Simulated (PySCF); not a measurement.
**C3H5Br (1-propenyl bromide) at 5 levels**

Aim: a comparison of 5 runs (B3LYP/cc-pVDZ, BHLYP/cc-pVDZ, M06-2X/cc-pVDZ, PBE0/cc-pVDZ, wB97X/cc-pVDZ) of C3H5Br (1-propenyl bromide). 

Program for the calculation: PySCF 2.14.0.

1 further run of the same task is left out (set aside as unsound or not needed).

## 1. Starting point

C3H5Br has 9 atoms, charge 0, and is taken as a singlet. SMILES: `C/C=C/Br`. Geometry: relaxed at GFN2-xTB. 

Bond lengths: C1–C2 1.497 Å, C2–C3 1.321 Å, C3–Br4 1.895 Å, C1–H5 1.086 Å, C1–H6 1.089 Å, C1–H7 1.089 Å, C2–H8 1.081 Å, C3–H9 1.079 Å. Some angles: C1–C2–C3 122.9°, C2–C3–Br4 122.8°, C1–C2–H8 117.2°, C3–C2–H8 119.9°, C2–C1–H5 110.6°, C2–C1–H6 110.7°, C2–C1–H7 110.6°, C2–C3–H9 124.1°, Br4–C3–H9 113.1°, H5–C1–H6 108.7°.

## 2. The energy at B3LYP/cc-pVDZ (run 1)

Contents of mol.xyz:

```xyz
9

C     -0.080080     0.879580    -0.841650
C      0.292730    -0.385960    -0.135200
C     -0.146860    -0.688410     1.072910
Br     0.324260    -2.292910     1.963950
H      0.412200     0.936620    -1.807710
H      0.208610     1.748550    -0.251610
H     -1.156930     0.929190    -0.997310
H      0.952350    -1.066040    -0.654790
H     -0.806270    -0.060630     1.651420
```

Contents of job.py:

```python
from pyscf import gto, dft

mol = gto.M(
    atom='mol.xyz',
    basis='cc-pvdz',
    verbose=4,
    spin=0,
    max_memory=1860,
    charge=0,
)

ks = dft.RKS(mol)
ks.xc = 'b3lyp'
ks.grids.level = 5
ks.conv_tol = 1e-10
ks.kernel()
if not ks.converged:
    ks = ks.newton().run(ks.mo_coeff, ks.mo_occ)

e_final = ks.e_tot
print('E(%s) = %.9f' % ('B3LYP', e_final))
```

On the command line:

```bash
$ OMP_NUM_THREADS=1 python job.py
```

What it wrote:

```text
PySCF version 2.14.0

[... 77 lines left out ...]
converged SCF energy = -2691.46267710734
E(B3LYP) = -2691.462677107
```

Run time: 34 s. Hardware: 1 thread of Intel Xeon at 2.70GHz, shared host; peak memory 0.49 GiB.

## 3. The energy at BHLYP/cc-pVDZ (run 2)

Contents of calc.py:

```python
from pyscf import gto, dft

system = gto.M(
    atom='''
C       -0.080080       0.879580      -0.841650
C        0.292730      -0.385960      -0.135200
C       -0.146860      -0.688410       1.072910
Br       0.324260      -2.292910       1.963950
H        0.412200       0.936620      -1.807710
H        0.208610       1.748550      -0.251610
H       -1.156930       0.929190      -0.997310
H        0.952350      -1.066040      -0.654790
H       -0.806270      -0.060630       1.651420
''',
    spin=0,
    max_memory=1860,
    verbose=3,
    charge=0,
    basis='cc-pvdz',
)

mf = dft.RKS(system)
mf.xc = 'bhandhlyp'
mf.conv_tol = 1e-10
mf.grids.level = 5
mf.kernel()
if not mf.converged:
    mf = mf.newton().run(mf.mo_coeff, mf.mo_occ)

e_final = mf.e_tot
print('Final energy', e_final)
```

On the command line:

```bash
$ OMP_NUM_THREADS=1 python calc.py
```

What it wrote:

```text
converged SCF energy = -2691.34669349808
Final energy -2691.3466934980843
```

Wall time 36 s (1 thread of Intel Xeon at 2.70GHz, shared host); peak memory 0.49 GiB.

Runs 3 to 4 aren't shown in full; the table further down has their settings and results.

## 4. A single-point energy at wB97X/cc-pVDZ (run 5)

Contents of calc.py:

```python
# 1-propenyl bromide
from pyscf import gto, dft

mol = gto.Mole()
mol.atom = [
    ('C', (-0.080080, 0.879580, -0.841650)),
    ('C', (0.292730, -0.385960, -0.135200)),
    ('C', (-0.146860, -0.688410, 1.072910)),
    ('Br', (0.324260, -2.292910, 1.963950)),
    ('H', (0.412200, 0.936620, -1.807710)),
    ('H', (0.208610, 1.748550, -0.251610)),
    ('H', (-1.156930, 0.929190, -0.997310)),
    ('H', (0.952350, -1.066040, -0.654790)),
    ('H', (-0.806270, -0.060630, 1.651420)),
]
mol.verbose = 4
mol.spin = 0
mol.basis = 'cc-pvdz'
mol.max_memory = 1860
mol.build()

calc0 = dft.RKS(mol, xc='wb97x')
calc0.grids.level = 5
calc0.conv_tol = 1e-10
calc0.kernel()
if not calc0.converged:
    calc0 = calc0.newton().run(calc0.mo_coeff, calc0.mo_occ)

etot = calc0.e_tot
print(f'total energy: {etot:.8f} hartree')
```

On the command line:

```bash
$ OMP_NUM_THREADS=1 python calc.py
```

What it wrote:

```text
PySCF version 2.14.0

[... 78 lines left out ...]
converged SCF energy = -2691.42928808036
total energy: -2691.42928808 hartree
```

It took 52 s on 1 thread of Intel Xeon at 2.70GHz, shared host; peak memory 0.49 GiB.

## 5. Overview of the runs

```
run           level   energy (Eh)  dipole moment (D)  HOMO energy (eV)  LUMO energy (eV)  wall time
  1   B3LYP/cc-pVDZ  -2691.462677               1.90             -6.63             -0.13       34 s
  2   BHLYP/cc-pVDZ  -2691.346693               2.04             -7.88              1.21       36 s
  3  M06-2X/cc-pVDZ  -2691.420890               2.07             -8.06              0.96       44 s
  4    PBE0/cc-pVDZ  -2690.991285               1.99             -6.91              0.05       26 s
  5   wB97X/cc-pVDZ  -2691.429288               2.01             -9.20              2.30       52 s
```

## 6. What came out

```
            quantity           value
 run 5: total energy  -2691.42929 Eh
run 5: dipole moment          2.01 D
  run 5: HOMO energy        -9.20 eV
  run 5: LUMO energy         2.30 eV
run 5: HOMO–LUMO gap        11.50 eV
```

What this shows: The dipole moment (its size) runs from 1.90 D (B3LYP/cc-pVDZ) to 2.07 D (M06-2X/cc-pVDZ). The HOMO–LUMO gap runs from 6.50 eV (B3LYP/cc-pVDZ) to 11.50 eV (wB97X/cc-pVDZ). Totals of different functionals can't be ranked against each other. All runs together took 3.2 min, the longest 52 s.
